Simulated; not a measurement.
# SnSe (NiAs type): Wannier functions and tight-binding models, part 2 of 2

Where do the localised orbitals of SnSe (NiAs type) sit, how far are they spread, and how do the settings change that? The runs, in order: PBE, anion s p, 6×6×2; PBE, anion s p, 6×6×4; PBE, anion p, 6×6×2; PBE, all s p, disentangled, 6×6×2; r2SCAN, anion s p, 6×6×2; r2SCAN, anion p, 6×6×2 (level, trial orbitals, Wannier mesh).

Plane waves, PAW; no spin-orbit coupling unless a run is so named. The steps go on from the part before.

### Step 5. PBE, all s p, disentangled, 6×6×2

Contents of input.yaml:

```yaml
crystal:
  lattice:
    - [4.1382210466, 0.0, 0.0]
    - [-2.0691105233, 3.5838045528, 0.0]
    - [0.0, 0.0, 7.4840920919]
  atoms:
    - { symbol: Sn, position: [0.0, 0.0, 0.0] }
    - { symbol: Sn, position: [0.0, 0.0, 0.5] }
    - { symbol: Se, position: [0.3333333333, 0.6666666667, 0.25] }
    - { symbol: Se, position: [0.6666666667, 0.3333333333, 0.75] }
kpoints:
  mp_grid: { grid: [6, 6, 4] }
  band_path:
    path:
      - [[0.0, 0.0, 0.0], [0.5, -8.045727560705e-17, 0.0], [0.3333333333333, 0.3333333333333, 0.0], [0.0, 0.0, 0.0], [0.0, 0.0, 0.5], [0.5, -8.045727560705e-17, 0.5], [0.3333333333333, 0.3333333333333, 0.5], [0.0, 0.0, 0.5]]
      - [[0.5, -8.045727560705e-17, 0.5], [0.5, -8.045727560705e-17, 0.0]]
      - [[0.3333333333333, 0.3333333333333, 0.5], [0.3333333333333, 0.3333333333333, 0.0]]
    npoints: 10
hamiltonian:
  xc: pbe
scf:
  occupations: { method: fermi_dirac, width: 0.02 }
  n_extra_bands: 16
output:
  forces: false
  stress: false
  eigenvalues: true
  wannier:
    kmesh: [6, 6, 2]
    projections:
      - { species: Se, l: s, shell: 4 }
      - { species: Se, l: p, shell: 4 }
      - { species: Sn, l: s, shell: 5 }
      - { species: Sn, l: p, shell: 5 }
    minimise: true
    write_hr: true
    conv_tol: 1.0e-08
    max_iter: 3000
    disentanglement: { window: [-16.41, 25.59], frozen_window: [1.59, 11.09] }
  write_density: true
  write_potential: true
  elf: true
  volumetric_format: npy
```

On the command line:

```sh
$ dft run input.yaml --threads 4 --pin off --max-ram 3686MiB --backend cpu --events-out ev --progress --plain --runs-dir out
```

The program printed:

```text
Warning: RAYON_NUM_THREADS=4 ignored (pool sized by the plan → 4); use --threads N
scf.n_extra_bands = 16 over 30 filled bands (N_el = 60.0): the run solves 46 bands
Engine: dft, x86_64-unknown-linux-gnu
Pseudopotentials: kind: paw
Pseudopotential: Sn, paw, valence charge 14, recommended cutoff 420 eV (normal), Sn.paw
Pseudopotential: Se, paw, valence charge 16, recommended cutoff 420 eV (normal), Se.paw
Functional definition: PBE
  parameter kappa = 0.804
  parameter beta = 0.06672455060314922
  exchange = pbe_x(kappa = kappa, mu = beta*pi^2/3)
  correlation = pbe_c(beta = beta)
Crystal: 4 atoms, lattice volume = 110.993 Å³
Basis set: ecut = 420 eV, 2125 PW (Γ)
Bands: 46, of which v1, the nominal top of the filled ones, is band 30 counted from 1 (29 counted from 0)
Symmetry: 24 space group operations
Space group: P63/mmc (ITA 194), of the structure as read, at distance tolerance 4.8e-5 Å
k-points: 21 of 144
Non-local potential: Sn, projectors of the file, l = 0: 2, l = 1: 2, l = 2: 2, l = 3: 2
Non-local potential: Se, projectors of the file, l = 0: 2, l = 1: 2, l = 2: 3, l = 3: 1
PAW form: soft (Blöchl's): semilocal exchange-correlation on the pseudo side does not see the compensation charge
PAW one-centre angular grid: Sn, 590 points (default); XC on 64 Gauss nodes
PAW one-centre angular grid: Se, 590 points (default); XC on 64 Gauss nodes
Initial density: superposition of atomic densities (neutral atoms: chi_scale 0, normalization atom), corrected by the library's trained network
Initial wavefunctions: pseudopotential atomic-orbital guess
Functional: x = pbe(κ = 0.804, μ = 0.2195149727645171), c = pbe(β = 0.06672455060314922)
SCF iter   1: F=—  HF=-22988.083921 eV  |F-HF|=—  |Δ(HF+E_count)|=         —  Δρ=1.22e-3  dr2=1.84e-3  ethr=1.77e-3  ⟨swp⟩=6.6  Hψ=4213  notcnv=0  defer=91
preconditioner: auto → LDOS  [insulator: Δε(μ)=0.079 eV  Ē_g=20.616 eV  σ=0.020 eV  W_gap=0.71  n_scr=34 (ndim 8)  ℏωp=22.3 eV  f_vac=0.025  D(μ)=0.92/eV (n_scr^D=2)  ε∞_Penn≈2.2  β→1.0]
SCF iter   2: F=—  HF=-22988.083069 eV  |F-HF|=—  |Δ(HF+E_count)|=   8.52e-4  Δρ=6.23e-4  dr2=4.42e-4  ethr=3.07e-6  ⟨swp⟩=2.0  Hψ=1913  notcnv=0  defer=187
SCF iter   3: F=—  HF=-22988.082794 eV  |F-HF|=—  |Δ(HF+E_count)|=   2.75e-4  Δρ=1.27e-4  dr2=2.08e-5  ethr=7.37e-7  ⟨swp⟩=2.0  Hψ=1428  notcnv=0  defer=187
SCF iter   4: F=—  HF=-22988.082798 eV  |F-HF|=—  |Δ(HF+E_count)|=   4.43e-6  Δρ=3.59e-5  dr2=1.58e-6  ethr=3.47e-8  ⟨swp⟩=2.0  Hψ=1409  notcnv=0  defer=187
SCF iter   5: F=—  HF=-22988.082799 eV  |F-HF|=—  |Δ(HF+E_count)|=   3.32e-7  Δρ=1.01e-5  dr2=1.83e-7  ethr=2.63e-9  ⟨swp⟩=2.0  Hψ=1199  notcnv=0  defer=187
SCF iter   6: F=-22988.082799 eV  HF=-22988.082799 eV  |F-HF|=2.04e-9  |Δ(HF+E_count)|=   3.32e-8  Δρ=2.41e-6  dr2=4.79e-9  ethr=1.67e-10  ⟨swp⟩=10.1  Hψ=4205  notcnv=0
SCF 1 converged in 6 iterations: F = -22988.082799 eV  dr2 = 4.79e-9
NSCF: frozen V_eff on 93 k-points
NSCF: frozen V_eff on 18 k-points
the Wannier pass solved 18 of the 72 points of its mesh, and has the states at the others by symmetry: states obtained by the crystal's operations at points that were solved too leave a residual of 2.87e-13 eV (read by the count's bands and the next), within 8.33e-6 eV
NSCF: frozen V_eff on 18 k-points
the Wannier pass solved 18 of the 72 points of its mesh, and has the states at the others by symmetry: states obtained by the crystal's operations at points that were solved too leave a residual of 4.69e-13 eV (read by the count's bands and the next), within 8.33e-6 eV
SCF converged after 6 iterations
Free energy (F): -22988.082799 eV
Harris-Foulkes:  -22988.082799 eV  (|F-HF|=2.04e-9)
Internal energy: -22988.081257 eV  (E = F + TS)
E sigma→0 (E₀):  -22988.082028 eV
Entropy (-TS):   -0.001542 eV (-0.385 meV/atom)
Fermi energy:    8.914838 eV
--- Per-component energies (eV) ---
  E_band       = -965.701937
  E_kinetic    = 605.990830
  E_local      = -6727.204221  (includes V_loc(G=0)·N_el)
  E_nonlocal   = -1257.269802
  E_hartree    = 3531.117301
  E_xc         = -975.172747
  E_vxc        = -389.552400  (∫ρ·V_xc dr)
  E_paw        = -12087.300121  (= ΣΔE_a)
  E_vpaw       = -259.894032  (= ΣTr[D̂ρ^β])
  E_aug_tail   = -0.001235  (compensation charges beyond the density's cutoff)
  E_ewald      = -6078.241261
  E_smearing   = -0.001542  (= −TS)
  E_closure    = -0.000000  (closes the sum)
  Σ components = -22988.082799   (vs F -22988.082799, Δ=0.00e0)
--- Band table (eV; the first three rows and the last of 21) ---
  k-point 0: bands = ["-38.7837", "-38.7836", "-38.7769", "-38.7769", "-38.7769", "-38.7769", "-38.7527", "-38.7527", "-38.7527", "-38.7527", "-12.8409", "-12.8241", "-12.8241", "-12.8200", "-12.8200", "-12.8117", "-12.8117", "-12.7947", "-12.7947", "-12.7889", "-4.9173", "-4.1373", "0.5714", "3.4446", "6.1622", "6.9365", "6.9365", "7.2675", "7.2675", "8.8956", "10.0728", "11.7058", "11.7058", "11.7216", "11.7216", "13.4834", "13.9685", "15.5700", "15.5700", "16.1389", "16.1389", "16.2075", "16.5732", "19.2569", "20.6501", "20.6501"]
  k-point 1: bands = ["-38.7837", "-38.7836", "-38.7769", "-38.7769", "-38.7769", "-38.7769", "-38.7527", "-38.7527", "-38.7527", "-38.7527", "-12.8333", "-12.8233", "-12.8233", "-12.8205", "-12.8205", "-12.8094", "-12.8094", "-12.7973", "-12.7973", "-12.7965", "-4.8249", "-4.2808", "0.9231", "2.8585", "6.6709", "6.9873", "6.9873", "7.2222", "7.2222", "8.4086", "10.5853", "11.6313", "11.6313", "11.6514", "11.6514", "12.5945", "14.7638", "16.0842", "16.0842", "16.5100", "16.5741", "16.5741", "17.1209", "17.8208", "19.2310", "19.2310"]
  k-point 2: bands = ["-38.7837", "-38.7837", "-38.7769", "-38.7769", "-38.7769", "-38.7769", "-38.7527", "-38.7527", "-38.7527", "-38.7527", "-12.8218", "-12.8218", "-12.8218", "-12.8218", "-12.8149", "-12.8149", "-12.8034", "-12.8034", "-12.8034", "-12.8034", "-4.5771", "-4.5771", "1.8053", "1.8053", "7.1075", "7.1075", "7.1075", "7.1075", "7.5660", "7.5660", "11.5136", "11.5136", "11.5743", "11.5743", "11.5743", "11.5743", "16.0579", "16.0579", "17.2087", "17.2087", "17.3361", "17.3361", "17.3361", "17.3361", "17.8571", "17.8571"]
  k-point 20: bands = ["-38.7836", "-38.7836", "-38.7770", "-38.7770", "-38.7770", "-38.7770", "-38.7526", "-38.7526", "-38.7526", "-38.7526", "-12.8211", "-12.8211", "-12.8148", "-12.8148", "-12.8088", "-12.8088", "-12.8079", "-12.8079", "-12.8038", "-12.8038", "-3.7544", "-3.7544", "1.5642", "1.5642", "4.1673", "4.1673", "6.5677", "6.5677", "6.9325", "6.9325", "8.9601", "8.9601", "12.5434", "12.5434", "14.0467", "14.0467", "15.9993", "15.9993", "16.9490", "16.9490", "19.7914", "19.7914", "19.8688", "19.8688", "21.3109", "21.3109"]
Wannier search: line search 1 of at most 3000: gauge-dependent spread (as the search counts it) 10.9897028 Å², largest recent change 2.3e0 Å² and fall left 6.3e-3 Å² against conv_tol 1.0e-8 Å², 0 stops escaped
WARN: <dir> 288 periodic images of 288 elements of H(R) lie 4.88e-4 to 1.95e-3 Å beyond their element's nearest image, near the 9.77e-4 Å window within which an element is shared among its images; whether they share it moves the interpolated H(k) by 1.4e-2 eV (Frobenius norm, root mean square over the Brillouin zone); at the model's own mesh points H(k) does not change
```

Wall time 33 s (4 threads of AMD EPYC (Zen 3), shared host); peak memory 0.58 GiB.

The windows are typed on the program's own energy scale, on which the last band filled by count tops at 9.59 eV (the bands overlap, so it is not filled everywhere).

The head of wannier.spreads.toml:

```toml
omega_i_ang2 = 22.955619003032837
omega_d_ang2 = 0.008558918025235418
omega_od_ang2 = 5.804987687118644
omega_total_ang2 = 28.769165608176717
least_projectability = 0.709748618128946
b_vectors_match_mmn = true
n_iter = 84
converged = true
rejected_fitted_steps = 1
dis_converged = true
dis_n_iter = 172
dis_n_moved = 0
dis_level_miss = 0.014229882556918219
```

The functions (centres in Å, on-site energies from the highest level of the last filled band):

| n | x | y | z | spread (Å²) | on-site (eV) | nearest atoms | distance (Å) |
| --- | --- | --- | --- | --- | --- | --- | --- |
| 1 | -0.474 | 2.116 | 1.718 | 1.345 | -5.003 | Se3 | 0.57 |
| 2 | 1.595 | 1.468 | 5.766 | 1.348 | -4.996 | Se4 | 0.57 |
| 3 | 0.000 | 2.389 | 2.343 | 1.344 | -4.134 | Se3 | 0.47 |
| 4 | 0.474 | 2.116 | 1.718 | 1.345 | -5.003 | Se3 | 0.57 |
| 5 | 0.000 | 2.937 | 1.718 | 1.345 | -5.003 | Se3 | 0.57 |
| 6 | 2.069 | 1.195 | 5.141 | 1.346 | -4.128 | Se4 | 0.47 |
| 7 | 2.543 | 1.468 | 5.766 | 1.348 | -4.996 | Se4 | 0.57 |
| 8 | 2.069 | 0.647 | 5.766 | 1.348 | -4.996 | Se4 | 0.57 |
| 9 | -0.540 | 0.312 | -0.206 | 2.201 | -1.458 | Sn1 | 0.66 |
| 10 | -0.540 | 0.312 | 3.948 | 2.198 | -1.468 | Sn2 | 0.66 |
| 11 | 0.000 | 0.000 | 0.652 | 2.407 | -1.178 | Sn1 | 0.65 |
| 12 | 0.540 | 0.311 | -0.206 | 2.201 | -1.458 | Sn1 | 0.66 |
| 13 | -0.001 | -0.624 | -0.206 | 2.201 | -1.458 | Sn1 | 0.66 |
| 14 | 0.000 | 0.000 | 3.089 | 2.395 | -1.215 | Sn2 | 0.65 |
| 15 | 0.541 | 0.311 | 3.948 | 2.198 | -1.468 | Sn2 | 0.66 |
| 16 | -0.001 | -0.624 | 3.949 | 2.198 | -1.468 | Sn2 | 0.66 |

The largest hoppings ⟨m, 0|H|n, R⟩, one of each Hermitian pair (signs follow the phases of the functions):

| m | n | R | distance (Å) | t (eV) |
| --- | --- | --- | --- | --- |
| 2 | 7 | 0 0 0 | 0.95 | -2.920 |
| 7 | 8 | 0 0 0 | 0.95 | 2.920 |
| 2 | 8 | 0 0 0 | 0.95 | 2.920 |
| 1 | 5 | 0 0 0 | 0.95 | -2.917 |
| 1 | 4 | 0 0 0 | 0.95 | -2.917 |
| 4 | 5 | 0 0 0 | 0.95 | -2.917 |
| 6 | 7 | 0 0 0 | 0.83 | 2.541 |
| 2 | 6 | 0 0 0 | 0.83 | 2.541 |
| 6 | 8 | 0 0 0 | 0.83 | -2.541 |
| 1 | 3 | 0 0 0 | 0.83 | -2.538 |
| 3 | 5 | 0 0 0 | 0.83 | -2.538 |
| 3 | 4 | 0 0 0 | 0.83 | -2.538 |
| 10 | 16 | 0 0 0 | 1.08 | 1.961 |
| 15 | 16 | 0 0 0 | 1.08 | 1.961 |

Interpolated bands at the corners of the path, eV from the highest level of the last filled band (the lowest 8 left out):

```csv
point,e9,e10,e11,e12,e13,e14,e15,e16
Γ,-2.32,-0.69,0.48,2.14,2.14,2.22,2.22,4.55
M,-2.30,-1.29,-0.80,0.60,1.37,3.26,4.26,4.58
K,-4.50,0.00,1.97,1.97,2.04,2.04,2.40,3.37
Γ,-2.32,-0.69,0.48,2.14,2.14,2.22,2.22,4.55
A,-2.02,-2.02,1.99,1.99,2.05,2.05,2.05,2.05
L,-3.41,-3.41,1.46,1.46,2.20,2.20,2.45,2.45
H,-2.66,-2.66,-0.63,-0.63,3.08,3.08,4.55,4.55
A,-2.02,-2.02,1.99,1.99,2.05,2.05,2.05,2.05
L,-3.41,-3.41,1.46,1.46,2.20,2.20,2.45,2.45
M,-2.30,-1.29,-0.80,0.60,1.37,3.26,4.26,4.58
H,-2.66,-2.66,-0.63,-0.63,3.08,3.08,4.55,4.55
K,-4.50,0.00,1.97,1.97,2.04,2.04,2.40,3.37
```

Along the path each interpolated band stays within 0.19, 0.13, 0.02, 0.05, 0.09, 0.11, 0.05, 0.03, 0.03, 0.11, 0.15, 0.05 and so on, 0.74 at most for the rest, eV of the nearest computed level, from the lowest band up; bands outside the frozen window needn't match, and between the mesh's points a coarse mesh lets the others stray too.

### Step 6. r2SCAN, anion s p, 6×6×2

Changes to input.yaml since step 5:

```diff
@@ -19,6 +19,6 @@
 hamiltonian:
-  xc: pbe
+  xc: r2scan
 scf:
   occupations: { method: fermi_dirac, width: 0.02 }
-  n_extra_bands: 16
+  n_extra_bands: 6
 output:
@@ -29,7 +29,3 @@
     kmesh: [6, 6, 2]
-    projections:
-      - { species: Se, l: s, shell: 4 }
-      - { species: Se, l: p, shell: 4 }
-      - { species: Sn, l: s, shell: 5 }
-      - { species: Sn, l: p, shell: 5 }
+    projections: [{ species: Se, l: s, shell: 4 }, { species: Se, l: p, shell: 4 }]
     minimise: true
@@ -38,3 +34,2 @@
     max_iter: 3000
-    disentanglement: { window: [-16.41, 25.59], frozen_window: [1.59, 11.09] }
   write_density: true
```

On the command line:

```sh
$ dft run input.yaml --threads 4 --pin off --max-ram 3686MiB --backend cpu --events-out ev --progress --plain --runs-dir out
```

The program printed, shortened:

```text
Warning: RAYON_NUM_THREADS=4 ignored (pool sized by the plan → 4); use --threads N
scf.n_extra_bands = 6 over 30 filled bands (N_el = 60.0): the run solves 36 bands
[...]
[... 1 set-up line as earlier in the session ...]
Pseudopotential: Sn, paw, valence charge 14, recommended cutoff 500 eV (meta_gga), Sn.paw
Pseudopotential: Se, paw, valence charge 16, recommended cutoff 500 eV (meta_gga), Se.paw
Functional definition: r2SCAN
[...]
Crystal: 4 atoms, lattice volume = 110.993 Å³
Basis set: ecut = 500 eV, 2841 PW (Γ), exchange–correlation on 128×128×240 points (64 copies of the dense FFT grid, shifted against one another)
Bands: 36, of which v1, the nominal top of the filled ones, is band 30 counted from 1 (29 counted from 0)
[... 2 set-up lines as earlier in the session ...]
k-points: 21 of 144
[...]
SCF iter   1: F=—  HF=-23034.885471 eV  |F-HF|=—  |Δ(HF+E_count)|=         —  Δρ=4.86e-3  dr2=4.07e-2  dr2_τ=4.45e-3  ethr=1.77e-3  ⟨swp⟩=7.4  Hψ=3149  notcnv=0
[...]
SCF iter   7: F=-23034.894712 eV  HF=-23034.894712 eV  |F-HF|=6.49e-8  |Δ(HF+E_count)|=   4.36e-7  Δρ=5.69e-6  dr2=6.85e-8  dr2_τ=7.64e-10  ethr=1.67e-10  ⟨swp⟩=7.5  Hψ=2763  notcnv=0
[...]
NSCF: frozen V_eff on 93 k-points
NSCF: frozen V_eff on 18 k-points
the Wannier pass solved 18 of the 72 points of its mesh, and has the states at the others by symmetry: states obtained by the crystal's operations at points that were solved too leave a residual of 2.58e-13 eV (read by the count's bands and the next), within 8.33e-6 eV
SCF converged after 7 iterations
Free energy (F): -23034.894712 eV
[...]
E sigma→0 (E₀):  -23034.894442 eV
Entropy (-TS):   -0.000540 eV (-0.135 meV/atom)
Fermi energy:    8.950934 eV
[...]
--- Band table (eV; the first three rows and the last of 21) ---
[...]
Wannier search: line search 1 of at most 3000: gauge-dependent spread (as the search counts it) 5.1782362 Å², largest recent change 2.7e-1 Å² and fall left 9.6e-3 Å² against conv_tol 1.0e-8 Å², 0 stops escaped
```

It took 18 s on 4 threads of AMD EPYC (Zen 3), shared host; peak memory 0.75 GiB.

wannier.win names the bands that the functions span: 21-22, combinations of 23-30 (counted from 1; 30 are filled by count, though the bands overlap). Combinations are drawn from entangled bands, so such a model needn't follow any one band.

The head of wannier.spreads.toml:

```toml
omega_i_ang2 = 17.630723330573943
omega_d_ang2 = 0.02382945556623864
omega_od_ang2 = 2.401232177800484
omega_total_ang2 = 20.055784963940667
least_projectability = 0.691245223972943
b_vectors_match_mmn = true
n_iter = 40
converged = true
rejected_fitted_steps = 1
```

The functions (centres in Å, on-site energies from the highest level of the last filled band):

| n | x | y | z | spread (Å²) | on-site (eV) | nearest atoms | distance (Å) |
| --- | --- | --- | --- | --- | --- | --- | --- |
| 1 | 0.582 | 2.725 | 2.037 | 2.271 | -7.298 | Se3 | 0.69 |
| 2 | 2.069 | 1.195 | 6.146 | 3.216 | -6.550 | Se4 | 0.53 |
| 3 | 0.000 | 2.389 | 1.338 | 3.216 | -6.550 | Se3 | 0.53 |
| 4 | -0.582 | 2.725 | 2.037 | 2.271 | -7.298 | Se3 | 0.69 |
| 5 | 0.000 | 1.717 | 2.037 | 2.271 | -7.298 | Se3 | 0.69 |
| 6 | 2.651 | 0.858 | 5.447 | 2.271 | -7.298 | Se4 | 0.69 |
| 7 | 1.487 | 0.858 | 5.447 | 2.271 | -7.298 | Se4 | 0.69 |
| 8 | 2.069 | 1.867 | 5.447 | 2.271 | -7.298 | Se4 | 0.69 |

Along the path each interpolated band stays within 0.02, 0.02, 1.91, 1.92, 0.42, 0.27, 0.63, 0.51 eV of the nearest computed level, from the lowest band up.

Misses of an eV or more mean that the model does not follow those bands.

### Step 7. r2SCAN, anion p, 6×6×2

Changes to input.yaml since step 6:

```diff
@@ -29,3 +29,3 @@
     kmesh: [6, 6, 2]
-    projections: [{ species: Se, l: s, shell: 4 }, { species: Se, l: p, shell: 4 }]
+    projections: [{ species: Se, l: p, shell: 4 }]
     minimise: true
@@ -34,5 +34 @@
     max_iter: 3000
-  write_density: true
-  write_potential: true
-  elf: true
-  volumetric_format: npy
```

On the command line:

```sh
$ dft run input.yaml --threads 4 --pin off --max-ram 3686MiB --backend cpu --events-out ev --progress --plain --runs-dir out
```

The program printed, shortened:

```text
Warning: RAYON_NUM_THREADS=4 ignored (pool sized by the plan → 4); use --threads N
scf.n_extra_bands = 6 over 30 filled bands (N_el = 60.0): the run solves 36 bands
[...]
[... 4 set-up lines as earlier in the session ...]
[...]
Crystal: 4 atoms, lattice volume = 110.993 Å³
Basis set: ecut = 500 eV, 2841 PW (Γ), exchange–correlation on 128×128×240 points (64 copies of the dense FFT grid, shifted against one another)
Bands: 36, of which v1, the nominal top of the filled ones, is band 30 counted from 1 (29 counted from 0)
[... 2 set-up lines as earlier in the session ...]
k-points: 21 of 144
[...]
SCF iter   1: F=—  HF=-23034.885471 eV  |F-HF|=—  |Δ(HF+E_count)|=         —  Δρ=4.86e-3  dr2=4.07e-2  dr2_τ=4.45e-3  ethr=1.77e-3  ⟨swp⟩=7.4  Hψ=3149  notcnv=0
[...]
SCF iter   7: F=-23034.894712 eV  HF=-23034.894712 eV  |F-HF|=6.49e-8  |Δ(HF+E_count)|=   4.36e-7  Δρ=5.69e-6  dr2=6.85e-8  dr2_τ=7.64e-10  ethr=1.67e-10  ⟨swp⟩=7.5  Hψ=2763  notcnv=0
[...]
NSCF: frozen V_eff on 93 k-points
NSCF: frozen V_eff on 18 k-points
the Wannier pass solved 18 of the 72 points of its mesh, and has the states at the others by symmetry: states obtained by the crystal's operations at points that were solved too leave a residual of 2.58e-13 eV (read by the count's bands and the next), within 8.33e-6 eV
SCF converged after 7 iterations
Free energy (F): -23034.894712 eV
[...]
E sigma→0 (E₀):  -23034.894442 eV
Entropy (-TS):   -0.000540 eV (-0.135 meV/atom)
Fermi energy:    8.950934 eV
[...]
--- Band table (eV; the first three rows and the last of 21) ---
[...]
Wannier search: line search 1 of at most 3000: gauge-dependent spread (as the search counts it) 0.6839470 Å², largest recent change 2.5e-2 Å² and fall left 1.5e-5 Å² against conv_tol 1.0e-8 Å², 0 stops escaped
```

Run time: 17 s. Hardware: 4 threads of AMD EPYC (Zen 3), shared host; peak memory 0.71 GiB.

wannier.win names the bands that the functions span: combinations of 23-30 (counted from 1; 30 are filled by count, though the bands overlap). Combinations are drawn from entangled bands, so such a model needn't follow any one band.

The head of wannier.spreads.toml:

```toml
omega_i_ang2 = 20.114022809168382
omega_d_ang2 = 0.03141016869101328
omega_od_ang2 = 0.6525046003445213
omega_total_ang2 = 20.797937578203918
least_projectability = 0.6912452239729424
b_vectors_match_mmn = true
n_iter = 26
converged = true
rejected_fitted_steps = 1
```

The functions (centres in Å, on-site energies from the highest level of the last filled band):

```
n       x      y      z  spread (Å²)  on-site (eV)  nearest atoms  distance (Å)
1   0.000  2.389  1.871        3.942        -4.876            Se3          0.00
2  -0.121  2.503  1.871        3.228        -4.503            Se3          0.17
3   0.117  2.275  1.871        3.228        -4.504            Se3          0.16
4   2.069  1.195  5.613        3.942        -4.876            Se4          0.00
5   1.948  1.080  5.613        3.228        -4.503            Se4          0.17
6   2.186  1.309  5.613        3.228        -4.504            Se4          0.16
```

Along the path each interpolated band stays within 2.15, 2.14, 0.53, 0.35, 0.63, 0.64 eV of the nearest computed level, from the lowest band up.

Misses of an eV or more mean that the model does not follow those bands.

### Step 8. All runs side by side

| run | functions | total spread (Å²) | invariant part (Å²) | mean spread (Å²) | largest miss of a band (eV) | time |
| --- | --- | --- | --- | --- | --- | --- |
| PBE, anion s p, 6×6×2 | 8 | 20.838 | 18.350 | 2.605 | 1.89 | 7.3 s |
| PBE, anion s p, 6×6×4 | 8 | 23.031 | 20.590 | 2.879 | 2.12 | 9.8 s |
| PBE, anion p, 6×6×2 | 6 | 21.600 | 20.789 | 3.600 | 2.24 | 9.2 s |
| PBE, all s p, disentangled, 6×6×2 | 16 | 28.769 | 22.956 | 1.798 | 0.74 | 33 s |
| r2SCAN, anion s p, 6×6×2 | 8 | 20.056 | 17.631 | 2.507 | 1.92 | 18 s |
| r2SCAN, anion p, 6×6×2 | 6 | 20.798 | 20.114 | 3.466 | 2.15 | 17 s |

### Step 9. What came out

The summary covers parts 1 to 2.

| quantity | value |
| --- | --- |
| total spread, PBE, anion s p, 6×6×2 | 20.84 Å² over 8 functions |
| total spread, PBE, anion s p, 6×6×4 | 23.03 Å² over 8 functions |
| total spread, PBE, anion p, 6×6×2 | 21.60 Å² over 6 functions |
| total spread, PBE, all s p, disentangled, 6×6×2 | 28.77 Å² over 16 functions |
| total spread, r2SCAN, anion s p, 6×6×2 | 20.06 Å² over 8 functions |
| total spread, r2SCAN, anion p, 6×6×2 | 20.80 Å² over 6 functions |
| centres of the first set | 0.53 to 0.69 Å from the nearest atom |

With PBE, anion s p, 6×6×2 the 8 functions move off the atoms, with a mean spread of 2.60 Å²; 88 % of the total is gauge invariant. On one set and mesh the functional gives 20.84 (PBE), 20.06 (r2SCAN) Å². The disentangled models miss some band by up to 0.7 eV, which may lie outside their frozen windows.
